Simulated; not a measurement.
**BeGeP2: a single-point run**

Aim: a sound single-point run of BeGeP2. The structure is shown as the input types it. The cell is built on a prototype (ordering on wurtzite) and needn't be the phase found in nature.

Method: density functional or hybrid calculation with the settings of its input, plane waves.

3 further runs of the same task are left out: 1 for a known fault of the program, 2 that didn't finish.

**1. The structure to begin with**

Symmetry: P3m1, No. 156, trigonal system. The conventional cell has a = 3.657 Å, b = 3.657 Å, c = 6.057 Å, α = 90.00°, β = 90.00°, γ = 120.00°. Around Be (site symmetry 3m) lie 4 P at 2.16 to 2.25 Å. Around Ge (site symmetry 3m) lie 4 P at 2.27 to 2.36 Å. Around P (site symmetry 3m) lie 1 Be at 2.25 Å and 3 Ge at 2.36 Å. P (site symmetry 3m) is surrounded by 3 Be at 2.16 Å and 1 Ge at 2.27 Å.

Structure file:

```
Be Ge P
1.0
     3.65657    0.00000    0.00000
    -1.82828    3.16668    0.00000
     0.00000    0.00000    6.05694
Be Ge P
1 1 2
Direct
  0.33333 0.66667 0.97764
  0.66667 0.33333 0.52385
  0.33333 0.66667 0.34978
  0.66667 0.33333 0.89874
```

**2. The run**

The input, input.yaml:

```yaml
crystal:
  lattice:
    - [3.6565685204, 0.0, 0.0]
    - [-1.8282842602, 3.1666812293, 0.0]
    - [0.0, 0.0, 6.0569398747]
  atoms:
    - { symbol: Be, position: [0.3333333333, 0.6666666667, -0.02236402] }
    - { symbol: Ge, position: [0.6666666667, 0.3333333333, 0.523846411] }
    - { symbol: P, position: [0.3333333333, 0.6666666667, 0.3497775213] }
    - { symbol: P, position: [0.6666666667, 0.3333333333, 0.8987400878] }
kpoints:
  mp_grid: { grid: [6, 6, 4] }
hamiltonian:
  xc: r2scan
scf:
  occupations: { method: gaussian, width: 1.5 }
  n_extra_bands: 5
output:
  forces: true
  stress: true
  eigenvalues: true
```

Launch:

```bash
$ dft run input.yaml --threads 4 --pin off --max-ram 3686MiB --backend cpu --events-out ev --progress --plain --runs-dir out
```

What happens when this is run?

The program finished normally. That alone doesn't make the input a sound one.

Look at the input: scf.occupations.width is 1.5. A smearing this wide moves electrons out of filled levels into empty ones.

To check: set scf.occupations.width to 0.05.

Cost: of two timed runs behind this (inputs of 4 atoms), the shorter took 5.3 s of wall time and the longer 5.6 s, on 4 threads (processor not recorded). The program was a development build.
